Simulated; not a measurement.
# Filling a hard-walled sphere of radius 6.33 bohr*, with a point charge of +2 at the centre: electrons 37 to 43

Aim: add electrons one at a time to a hard-walled sphere of radius 6.33 bohr*, with a point charge of +2 at the centre, try the lowest free levels for each, keep the configuration of least energy, and see where shells close.

The numbers are computed with a radial solver (version 2): non-relativistic spin-polarised Kohn-Sham, r2SCAN, spherically averaged shells.

### Step 1. What is given

| Property | Result |
| --- | --- |
| well | a hard-walled sphere of radius 6.33 bohr*, with a point charge of +2 at the centre |
| functional | r2SCAN |
| levels | named by radial order: 1s, 1p, 1d, 2s, 1f and so on |
| units | effective atomic units, hartree* and bohr* |
| configuration carried in | 1s2 1p6 1d10 2s2 1f14 1g(up 2, down 0) (N = 36, energy 118.817527) |

The runs follow, count by count.

### Step 2. 37 electrons

Next run: add 1g up. Settings:

```ini
kind = hard wall
xc = R2SCAN
radius = 6.33  # bohr
z = 2  # e
electrons = 37
background = 0  # e
configuration = 1s2 1p6 1d10 2s2 1f14 1g(up 3, down 0)
```

Command:

```console
$ python run_model.py task.json out
```

task.json names the series; the program runs every candidate in turn, and a move starts from the lowest state found so far. In the records, mag is the spin moment and err the last SCF error; their hartree and bohr are effective units.

The program writes no log. Results of the run, from its result record (rounded, main fields):

```text
{
  "status": "converged",
  "energy_total [hartree]": 125.901569,
  "energy_kinetic [hartree]": 25.76075,
  "energy_external [hartree]": -21.35996,
  "energy_hartree [hartree]": 133.8805,
  "energy_xc [hartree]": -12.37973,
  "energy_background [hartree]": 0.0,
  "orbitals [level, occupation, hartree, mean radius in bohr]": [
    ["1s up", 1, 6.67227, 2.42588],
    ["1p up", 3, 6.7548, 4.82623],
    ["1d up", 5, 6.85169, 4.88442],
    ["2s up", 1, 6.72924, 3.32656],
    ["1f up", 7, 6.99167, 4.94264],
    ["1g up", 3, 7.17235, 4.99872],
    ["1s down", 1, 6.6773, 1.93613],
    ["1p down", 3, 6.77359, 4.81088],
    ["1d down", 5, 6.87186, 4.87295],
    ["2s down", 1, 6.74236, 3.79818],
    ["1f down", 7, 7.01347, 4.93437]
  ],
  "r2_mean [bohr^2]": 23.18312,
  "mag [bohr magneton]": 3,
  "err": 5.6e-07
}
```

Next run: add 1g down. Changed: configuration = 1s2 1p6 1d10 2s2 1f14 1g(up 2, down 1).

Result:

```text
{
  "status": "converged",
  "energy_total [hartree]": 125.918543,
  "energy_kinetic [hartree]": 25.76184,
  "energy_external [hartree]": -21.35959,
  "energy_hartree [hartree]": 133.8801,
  "energy_xc [hartree]": -12.36382,
  "energy_background [hartree]": 0.0,
  "orbitals [level, occupation, hartree, mean radius in bohr]": [
    ["1s up", 1, 6.67406, 2.24302],
    ["1p up", 3, 6.76085, 4.8215],
    ["1d up", 5, 6.85815, 4.88087],
    ["2s up", 1, 6.73317, 3.50382],
    ["1f up", 7, 6.99861, 4.94006],
    ["1g up", 2, 7.17981, 4.99694],
    ["1s down", 1, 6.67572, 2.07995],
    ["1p down", 3, 6.76709, 4.8164],
    ["1d down", 5, 6.86485, 4.87706],
    ["2s down", 1, 6.73753, 3.66087],
    ["1f down", 7, 7.00587, 4.93731],
    ["1g down", 1, 7.18765, 4.99505]
  ],
  "r2_mean [bohr^2]": 23.18337,
  "mag [bohr magneton]": 1,
  "err": 1.4e-07
}
```

Next run: add 1h up. Changed: configuration = 1s2 1p6 1d10 2s2 1f14 1g(up 2, down 0) 1h(up 1, down 0).

Result:

```text
{
  "status": "converged",
  "energy_total [hartree]": 126.119779,
  "energy_kinetic [hartree]": 25.99248,
  "energy_external [hartree]": -21.35617,
  "energy_hartree [hartree]": 133.852,
  "energy_xc [hartree]": -12.36855,
  "energy_background [hartree]": 0.0,
  "orbitals [level, occupation, hartree, mean radius in bohr]": [
    ["1s up", 1, 6.67075, 2.39475],
    ["1p up", 3, 6.75383, 4.82698],
    ["1d up", 5, 6.85068, 4.88504],
    ["2s up", 1, 6.72789, 3.35864],
    ["1f up", 7, 6.99064, 4.94308],
    ["1g up", 2, 7.17133, 4.999],
    ["1h up", 1, 7.3908, 5.05151],
    ["1s down", 1, 6.67562, 1.91155],
    ["1p down", 3, 6.77288, 4.80916],
    ["1d down", 5, 6.87125, 4.8716],
    ["2s down", 1, 6.74139, 3.82082],
    ["1f down", 7, 7.01295, 4.93336]
  ],
  "r2_mean [bohr^2]": 23.19392,
  "mag [bohr magneton]": 3,
  "err": 7.5e-07
}
```

Next run: move 1g up to 1g down: the same state as a run above.

| candidate | configuration | above the lowest (hartree*) |
| --- | --- | --- |
| add 1g up | 1s2 1p6 1d10 2s2 1f14 1g(up 3, down 0) | lowest |
| add 1g down | 1s2 1p6 1d10 2s2 1f14 1g(up 2, down 1) | 0.0170 |
| add 1h up | 1s2 1p6 1d10 2s2 1f14 1g(up 2, down 0) 1h(up 1, down 0) | 0.218 |
| move 1g up to 1g down | 1s2 1p6 1d10 2s2 1f14 1g(up 2, down 1) | 0.0170 |

The series goes on from 1s2 1p6 1d10 2s2 1f14 1g(up 3, down 0).

### Step 3. N = 38

Next run: add 1g up. Settings:

```ini
kind = hard wall
xc = R2SCAN
radius = 6.33  # bohr
z = 2  # e
electrons = 38
background = 0  # e
configuration = 1s2 1p6 1d10 2s2 1f14 1g(up 4, down 0)
```

The program writes no log. Results of the run, from its result record (rounded, main fields):

```text
{
  "status": "converged",
  "energy_total [hartree]": 133.161978,
  "energy_kinetic [hartree]": 26.89186,
  "energy_external [hartree]": -21.73595,
  "energy_hartree [hartree]": 140.829,
  "energy_xc [hartree]": -12.82296,
  "energy_background [hartree]": 0.0,
  "orbitals [level, occupation, hartree, mean radius in bohr]": [
    ["1s up", 1, 6.85721, 2.72915],
    ["1p up", 3, 6.93373, 4.83847],
    ["1d up", 5, 7.02993, 4.89465],
    ["2s up", 1, 6.91169, 3.03606],
    ["1f up", 7, 7.16911, 4.95125],
    ["1g up", 4, 7.34893, 5.00602],
    ["1s down", 1, 6.86489, 2.00825],
    ["1p down", 3, 6.95829, 4.81927],
    ["1d down", 5, 7.05625, 4.88022],
    ["2s down", 1, 6.92775, 3.73429],
    ["1f down", 7, 7.19751, 4.94077]
  ],
  "r2_mean [bohr^2]": 23.31489,
  "mag [bohr magneton]": 4,
  "err": 5.2e-07
}
```

Next run: add 1g down. Changed: configuration = 1s2 1p6 1d10 2s2 1f14 1g(up 3, down 1).

Result:

```text
{
  "status": "converged",
  "energy_total [hartree]": 133.186462,
  "energy_kinetic [hartree]": 26.89315,
  "energy_external [hartree]": -21.73546,
  "energy_hartree [hartree]": 140.8285,
  "energy_xc [hartree]": -12.7997,
  "energy_background [hartree]": 0.0,
  "orbitals [level, occupation, hartree, mean radius in bohr]": [
    ["1s up", 1, 6.85936, 2.52455],
    ["1p up", 3, 6.93959, 4.83419],
    ["1d up", 5, 7.03616, 4.89142],
    ["2s up", 1, 6.91502, 3.23558],
    ["1f up", 7, 7.17576, 4.94889],
    ["1g up", 3, 7.35604, 5.00437],
    ["1s down", 1, 6.86315, 2.16261],
    ["1p down", 3, 6.95181, 4.82465],
    ["1d down", 5, 7.04926, 4.88424],
    ["2s down", 1, 6.92304, 3.58628],
    ["1f down", 7, 7.18991, 4.94365],
    ["1g down", 1, 7.37132, 5.00072]
  ],
  "r2_mean [bohr^2]": 23.31522,
  "mag [bohr magneton]": 2,
  "err": 1.4e-07
}
```

Next run: add 1h up. Changed: configuration = 1s2 1p6 1d10 2s2 1f14 1g(up 3, down 0) 1h(up 1, down 0).

Result:

```text
{
  "status": "converged",
  "energy_total [hartree]": 133.37914,
  "energy_kinetic [hartree]": 27.12287,
  "energy_external [hartree]": -21.73225,
  "energy_hartree [hartree]": 140.8007,
  "energy_xc [hartree]": -12.81219,
  "energy_background [hartree]": 0.0,
  "orbitals [level, occupation, hartree, mean radius in bohr]": [
    ["1s up", 1, 6.85582, 2.69465],
    ["1p up", 3, 6.93282, 4.83914],
    ["1d up", 5, 7.029, 4.8952],
    ["2s up", 1, 6.91032, 3.07141],
    ["1f up", 7, 7.16815, 4.95165],
    ["1g up", 3, 7.34795, 5.00628],
    ["1h up", 1, 7.56651, 5.05775],
    ["1s down", 1, 6.86327, 1.98257],
    ["1p down", 3, 6.95758, 4.81764],
    ["1d down", 5, 7.05563, 4.87893],
    ["2s down", 1, 6.92677, 3.75815],
    ["1f down", 7, 7.19698, 4.93979]
  ],
  "r2_mean [bohr^2]": 23.32518,
  "mag [bohr magneton]": 4,
  "err": 6.7e-07
}
```

Next run: move 1g up to 1g down: the same state as a run above.

| candidate | configuration | above the lowest (hartree*) |
| --- | --- | --- |
| add 1g up | 1s2 1p6 1d10 2s2 1f14 1g(up 4, down 0) | lowest |
| add 1g down | 1s2 1p6 1d10 2s2 1f14 1g(up 3, down 1) | 0.0245 |
| add 1h up | 1s2 1p6 1d10 2s2 1f14 1g(up 3, down 0) 1h(up 1, down 0) | 0.217 |
| move 1g up to 1g down | 1s2 1p6 1d10 2s2 1f14 1g(up 3, down 1) | 0.0245 |

The series goes on from 1s2 1p6 1d10 2s2 1f14 1g(up 4, down 0).

### Step 4. Electron number 39

Next run: add 1g up. Settings:

```ini
kind = hard wall
xc = R2SCAN
radius = 6.33  # bohr
z = 2  # e
electrons = 39
background = 0  # e
configuration = 1s2 1p6 1d10 2s2 1f14 1g(up 5, down 0)
```

The program writes no log. Results of the run, from its result record (rounded, main fields):

```text
{
  "status": "converged",
  "energy_total [hartree]": 140.598989,
  "energy_kinetic [hartree]": 28.03067,
  "energy_external [hartree]": -22.11167,
  "energy_hartree [hartree]": 147.9543,
  "energy_xc [hartree]": -13.27433,
  "energy_background [hartree]": 0.0,
  "orbitals [level, occupation, hartree, mean radius in bohr]": [
    ["1s up", 1, 7.04131, 3.05406],
    ["1p up", 3, 7.11264, 4.85015],
    ["1d up", 5, 7.2082, 4.90446],
    ["2s up", 1, 7.09477, 2.72331],
    ["1f up", 7, 7.34662, 4.95955],
    ["1g up", 5, 7.52562, 5.01309],
    ["1s down", 1, 7.05225, 2.08879],
    ["1p down", 3, 7.14279, 4.82758],
    ["1d down", 5, 7.24044, 4.88742],
    ["2s down", 1, 7.11301, 3.66196],
    ["1f down", 7, 7.38135, 4.94708]
  ],
  "r2_mean [bohr^2]": 23.44147,
  "mag [bohr magneton]": 5,
  "err": 4.8e-07
}
```

Next run: add 1g down. Changed: configuration = 1s2 1p6 1d10 2s2 1f14 1g(up 4, down 1).

Result:

```text
{
  "status": "converged",
  "energy_total [hartree]": 140.630531,
  "energy_kinetic [hartree]": 28.03204,
  "energy_external [hartree]": -22.11109,
  "energy_hartree [hartree]": 147.9536,
  "energy_xc [hartree]": -13.24405,
  "energy_background [hartree]": 0.0,
  "orbitals [level, occupation, hartree, mean radius in bohr]": [
    ["1s up", 1, 7.04386, 2.84094],
    ["1p up", 3, 7.11833, 4.84625],
    ["1d up", 5, 7.21422, 4.90151],
    ["2s up", 1, 7.09752, 2.93179],
    ["1f up", 7, 7.35302, 4.95738],
    ["1g up", 4, 7.53243, 5.01156],
    ["1s down", 1, 7.05036, 2.25467],
    ["1p down", 3, 7.13631, 4.83283],
    ["1d down", 5, 7.23345, 4.89135],
    ["2s down", 1, 7.10843, 3.50226],
    ["1f down", 7, 7.37376, 4.94991],
    ["1g down", 1, 7.5548, 5.00631]
  ],
  "r2_mean [bohr^2]": 23.44186,
  "mag [bohr magneton]": 3,
  "err": 3.4e-07
}
```

Next run: add 1h up. Changed: configuration = 1s2 1p6 1d10 2s2 1f14 1g(up 4, down 0) 1h(up 1, down 0).

Result:

```text
{
  "status": "converged",
  "energy_total [hartree]": 140.815229,
  "energy_kinetic [hartree]": 28.26106,
  "energy_external [hartree]": -22.10808,
  "energy_hartree [hartree]": 147.9262,
  "energy_xc [hartree]": -13.26392,
  "energy_background [hartree]": 0.0,
  "orbitals [level, occupation, hartree, mean radius in bohr]": [
    ["1s up", 1, 7.04004, 3.01895],
    ["1p up", 3, 7.11178, 4.85074],
    ["1d up", 5, 7.20732, 4.90495],
    ["2s up", 1, 7.09338, 2.75916],
    ["1f up", 7, 7.34571, 4.95991],
    ["1g up", 4, 7.5247, 5.01332],
    ["1h up", 1, 7.74239, 5.06381],
    ["1s down", 1, 7.05069, 2.06197],
    ["1p down", 3, 7.14208, 4.82603],
    ["1d down", 5, 7.23981, 4.88618],
    ["2s down", 1, 7.11202, 3.68703],
    ["1f down", 7, 7.38081, 4.94614]
  ],
  "r2_mean [bohr^2]": 23.4513,
  "mag [bohr magneton]": 5,
  "err": 5.8e-07
}
```

Next run: move 1g up to 1g down: the same state as a run above.

| candidate | configuration | above the lowest (hartree*) |
| --- | --- | --- |
| add 1g up | 1s2 1p6 1d10 2s2 1f14 1g(up 5, down 0) | lowest |
| add 1g down | 1s2 1p6 1d10 2s2 1f14 1g(up 4, down 1) | 0.0315 |
| add 1h up | 1s2 1p6 1d10 2s2 1f14 1g(up 4, down 0) 1h(up 1, down 0) | 0.216 |
| move 1g up to 1g down | 1s2 1p6 1d10 2s2 1f14 1g(up 4, down 1) | 0.0315 |

Lowest: 1s2 1p6 1d10 2s2 1f14 1g(up 5, down 0).

### Step 5. N = 40

Next run: add 1g up. Settings:

```ini
kind = hard wall
xc = R2SCAN
radius = 6.33  # bohr
z = 2  # e
electrons = 40
background = 0  # e
configuration = 1s2 1p6 1d10 2s2 1f14 1g(up 6, down 0)
```

The program writes no log. Results of the run, from its result record (rounded, main fields):

```text
{
  "status": "converged",
  "energy_total [hartree]": 148.212755,
  "energy_kinetic [hartree]": 29.17725,
  "energy_external [hartree]": -22.48711,
  "energy_hartree [hartree]": 155.2562,
  "energy_xc [hartree]": -13.73354,
  "energy_background [hartree]": 0.0,
  "orbitals [level, occupation, hartree, mean radius in bohr]": [
    ["1s up", 1, 7.22456, 3.37549],
    ["1p up", 3, 7.2915, 4.86132],
    ["1d up", 5, 7.38647, 4.91388],
    ["2s up", 1, 7.27851, 2.41348],
    ["1f up", 7, 7.52418, 4.96756],
    ["1g up", 6, 7.7024, 5.01994],
    ["1s down", 1, 7.23938, 2.17808],
    ["1p down", 3, 7.32709, 4.8358],
    ["1d down", 5, 7.42443, 4.89453],
    ["2s down", 1, 7.29817, 3.58082],
    ["1f down", 7, 7.56501, 4.95331]
  ],
  "r2_mean [bohr^2]": 23.56325,
  "mag [bohr magneton]": 6,
  "err": 7.5e-07
}
```

Next run: add 1g down. Changed: configuration = 1s2 1p6 1d10 2s2 1f14 1g(up 5, down 1).

Result:

```text
{
  "status": "converged",
  "energy_total [hartree]": 148.251002,
  "energy_kinetic [hartree]": 29.17861,
  "energy_external [hartree]": -22.48646,
  "energy_hartree [hartree]": 155.2554,
  "energy_xc [hartree]": -13.69653,
  "energy_background [hartree]": 0.0,
  "orbitals [level, occupation, hartree, mean radius in bohr]": [
    ["1s up", 1, 7.22752, 3.17098],
    ["1p up", 3, 7.29706, 4.85775],
    ["1d up", 5, 7.39231, 4.91118],
    ["2s up", 1, 7.2807, 2.61374],
    ["1f up", 7, 7.53036, 4.96557],
    ["1g up", 5, 7.70894, 5.01852],
    ["1s down", 1, 7.23732, 2.35625],
    ["1p down", 3, 7.32062, 4.84093],
    ["1d down", 5, 7.41745, 4.89838],
    ["2s down", 1, 7.29372, 3.40867],
    ["1f down", 7, 7.55742, 4.9561],
    ["1g down", 1, 7.73811, 5.0118]
  ],
  "r2_mean [bohr^2]": 23.56367,
  "mag [bohr magneton]": 4,
  "err": 5e-07
}
```

Next run: add 1h up. Changed: configuration = 1s2 1p6 1d10 2s2 1f14 1g(up 5, down 0) 1h(up 1, down 0).

Result:

```text
{
  "status": "converged",
  "energy_total [hartree]": 148.428159,
  "energy_kinetic [hartree]": 29.40707,
  "energy_external [hartree]": -22.48359,
  "energy_hartree [hartree]": 155.2281,
  "energy_xc [hartree]": -13.72345,
  "energy_background [hartree]": 0.0,
  "orbitals [level, occupation, hartree, mean radius in bohr]": [
    ["1s up", 1, 7.22341, 3.3425],
    ["1p up", 3, 7.29069, 4.86184],
    ["1d up", 5, 7.38563, 4.91433],
    ["2s up", 1, 7.27708, 2.44714],
    ["1f up", 7, 7.52332, 4.96789],
    ["1g up", 5, 7.70152, 5.02016],
    ["1h up", 1, 7.91841, 5.06972],
    ["1s down", 1, 7.23787, 2.14985],
    ["1p down", 3, 7.32639, 4.83431],
    ["1d down", 5, 7.42381, 4.89334],
    ["2s down", 1, 7.29716, 3.60738],
    ["1f down", 7, 7.56447, 4.9524]
  ],
  "r2_mean [bohr^2]": 23.57265,
  "mag [bohr magneton]": 6,
  "err": 7.5e-07
}
```

Next run: move 1g up to 1g down: the same state as a run above.

| candidate | configuration | above the lowest (hartree*) |
| --- | --- | --- |
| add 1g up | 1s2 1p6 1d10 2s2 1f14 1g(up 6, down 0) | lowest |
| add 1g down | 1s2 1p6 1d10 2s2 1f14 1g(up 5, down 1) | 0.0382 |
| add 1h up | 1s2 1p6 1d10 2s2 1f14 1g(up 5, down 0) 1h(up 1, down 0) | 0.215 |
| move 1g up to 1g down | 1s2 1p6 1d10 2s2 1f14 1g(up 5, down 1) | 0.0382 |

The series goes on from 1s2 1p6 1d10 2s2 1f14 1g(up 6, down 0).

From the same record, its empty bound levels (hartree) and its density (bohr, e/bohr³):

```text
empty: [["2p up", 8.0909], ["2d up", 8.3551], ["3s up", 8.0753], ["1h up", 7.9193], ["2p down", 8.1071], ["1g down", 7.7464], ["2d down", 8.3771], ["3s down", 8.0934], ["1h down", 7.9665]]
r: [0.1942, 0.5085, 0.8228, 1.137, 1.452, 1.766, 2.08, 2.395, 2.709, 3.023, 3.338, 3.652, 3.966, 4.281, 4.595, 4.909, 5.224, 5.538, 5.852, 6.167]
n: [1.702, 0.5245, 0.1756, 0.06285, 0.02378, 0.009764, 0.004913, 0.003898, 0.004986, 0.00799, 0.01339, 0.02184, 0.03375, 0.04865, 0.06388, 0.07378, 0.07136, 0.05264, 0.02426, 0.003072]
```

### Step 6. 41 electrons

Next run: add 1g up. Settings:

```ini
kind = hard wall
xc = R2SCAN
radius = 6.33  # bohr
z = 2  # e
electrons = 41
background = 0  # e
configuration = 1s2 1p6 1d10 2s2 1f14 1g(up 7, down 0)
```

The program writes no log. Results of the run, from its result record (rounded, main fields):

```text
{
  "status": "converged",
  "energy_total [hartree]": 156.003375,
  "energy_kinetic [hartree]": 30.33163,
  "energy_external [hartree]": -22.86225,
  "energy_hartree [hartree]": 162.7343,
  "energy_xc [hartree]": -14.20034,
  "energy_background [hartree]": 0.0,
  "orbitals [level, occupation, hartree, mean radius in bohr]": [
    ["1s up", 1, 7.40698, 3.66926],
    ["1p up", 3, 7.47032, 4.87204],
    ["1d up", 5, 7.56472, 4.92297],
    ["2s up", 1, 7.46284, 2.13084],
    ["1f up", 7, 7.70176, 4.97532],
    ["1g up", 7, 7.87925, 5.0266],
    ["1s down", 1, 7.42625, 2.27623],
    ["1p down", 3, 7.51122, 4.84391],
    ["1d down", 5, 7.60825, 4.90155],
    ["2s down", 1, 7.48323, 3.49073],
    ["1f down", 7, 7.74849, 4.95946]
  ],
  "r2_mean [bohr^2]": 23.68056,
  "mag [bohr magneton]": 7,
  "err": 1.9e-07
}
```

Next run: add 1g down. Changed: configuration = 1s2 1p6 1d10 2s2 1f14 1g(up 6, down 1).

Result:

```text
{
  "status": "converged",
  "energy_total [hartree]": 156.048041,
  "energy_kinetic [hartree]": 30.33291,
  "energy_external [hartree]": -22.86154,
  "energy_hartree [hartree]": 162.7335,
  "energy_xc [hartree]": -14.15685,
  "energy_background [hartree]": 0.0,
  "orbitals [level, occupation, hartree, mean radius in bohr]": [
    ["1s up", 1, 7.41033, 3.48788],
    ["1p up", 3, 7.47575, 4.86876],
    ["1d up", 5, 7.57041, 4.92048],
    ["2s up", 1, 7.46452, 2.3083],
    ["1f up", 7, 7.70775, 4.97347],
    ["1g up", 6, 7.88555, 5.02528],
    ["1s down", 1, 7.42403, 2.46699],
    ["1p down", 3, 7.50474, 4.84893],
    ["1d down", 5, 7.60127, 4.90533],
    ["2s down", 1, 7.47892, 3.30586],
    ["1f down", 7, 7.7409, 4.9622],
    ["1g down", 1, 7.92124, 5.01722]
  ],
  "r2_mean [bohr^2]": 23.68098,
  "mag [bohr magneton]": 5,
  "err": 1.2e-07
}
```

Next run: add 1h up. Changed: configuration = 1s2 1p6 1d10 2s2 1f14 1g(up 6, down 0) 1h(up 1, down 0).

Result:

```text
{
  "status": "converged",
  "energy_total [hartree]": 156.218002,
  "energy_kinetic [hartree]": 30.56092,
  "energy_external [hartree]": -22.85881,
  "energy_hartree [hartree]": 162.7064,
  "energy_xc [hartree]": -14.19054,
  "energy_background [hartree]": 0.0,
  "orbitals [level, occupation, hartree, mean radius in bohr]": [
    ["1s up", 1, 7.40594, 3.64088],
    ["1p up", 3, 7.46954, 4.87251],
    ["1d up", 5, 7.56392, 4.92337],
    ["2s up", 1, 7.46138, 2.15982],
    ["1f up", 7, 7.70094, 4.97561],
    ["1g up", 6, 7.87841, 5.02679],
    ["1h up", 1, 8.09453, 5.07547],
    ["1s down", 1, 7.4248, 2.24676],
    ["1p down", 3, 7.51051, 4.84249],
    ["1d down", 5, 7.60763, 4.90042],
    ["2s down", 1, 7.48221, 3.51861],
    ["1f down", 7, 7.74795, 4.95858]
  ],
  "r2_mean [bohr^2]": 23.68955,
  "mag [bohr magneton]": 7,
  "err": 8.2e-07
}
```

Next run: move 1g up to 1g down: the same state as a run above.

| candidate | configuration | above the lowest (hartree*) |
| --- | --- | --- |
| add 1g up | 1s2 1p6 1d10 2s2 1f14 1g(up 7, down 0) | lowest |
| add 1g down | 1s2 1p6 1d10 2s2 1f14 1g(up 6, down 1) | 0.0447 |
| add 1h up | 1s2 1p6 1d10 2s2 1f14 1g(up 6, down 0) 1h(up 1, down 0) | 0.215 |
| move 1g up to 1g down | 1s2 1p6 1d10 2s2 1f14 1g(up 6, down 1) | 0.0447 |

Kept: 1s2 1p6 1d10 2s2 1f14 1g(up 7, down 0).

[end of part 1 of 2]
